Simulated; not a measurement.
# NiCl2: the cost of one run

Method: DFT PBE, scalar-relativistic, plane waves, PAW.

1 further run of the same task is left out (it didn't finish).

**1. The system as given**

Symmetry: R3m, No. 160, trigonal system. The conventional cell has a = 3.288 Å, b = 3.288 Å, c = 19.096 Å, α = 90.00°, β = 90.00°, γ = 120.00°. Ni (site symmetry 3m) has 6 Cl at 2.46 Å as nearest neighbours. Cl (site symmetry 3m) has 3 Ni at 2.46 Å as nearest neighbours.

As a file:

```cif
data_structure
_symmetry_space_group_name_H-M 'P 1'
_symmetry_Int_Tables_number 1
_cell_length_a 6.6425
_cell_length_b 6.6425
_cell_length_c 6.6425
_cell_angle_alpha 28.660
_cell_angle_beta 28.660
_cell_angle_gamma 28.660
_cell_volume 59.60
loop_
_atom_site_label
_atom_site_type_symbol
_atom_site_fract_x
_atom_site_fract_y
_atom_site_fract_z
_atom_site_occupancy
Ni1 Ni 0.00000 0.00000 0.00000 1
Cl1 Cl 0.74840 0.74840 0.74840 1
Cl2 Cl 0.58490 0.58490 0.58490 1
```

(A quick probe on a coarse mesh, which set the mesh and smearing, is not shown.)

**3. A loose first relaxation**

Input file input.yaml:

```yaml
crystal:
  lattice:
    - [1.6440298348, 0.9491810677, 6.3654346743]
    - [-1.6440298348, 0.9491810677, 6.3654346743]
    - [0.0, -1.8983621354, 6.3654346743]
  atoms:
    - { symbol: Ni, position: [0.0, 0.0, 0.0], spin: 1.57 }
    - { symbol: Cl, position: [0.7484, 0.7484, 0.7484], spin: 0.27 }
    - { symbol: Cl, position: [0.5849, 0.5849, 0.5849], spin: 0.27 }
basis:
  ecutwfc: 420
kpoints:
  mp_grid: { grid: [6, 6, 6] }
hamiltonian:
  xc: pbe
scf:
  occupations: { method: gaussian, width: 0.1 }
  lower_state_search: "off"
output:
  forces: true
  stress: true
  eigenvalues: true
  populations: true
magnetization:
  spin_polarized: true
relax:
  adjacent_minimum: "off"
  f_tol: 0.04
  max_steps: 70
  cell: { stress_tol: 0.4 }
```

Started as:

```
> dft run input.yaml --threads 1 --pin off --max-ram 2560MiB --backend cpu --events-out ev --progress --plain --runs-dir out
```

Q: Estimate wall time and peak memory on 1 thread of Intel Xeon 6975P-C (Granite Rapids), shared host.

About 73 s, with a peak of 0.55 GiB.
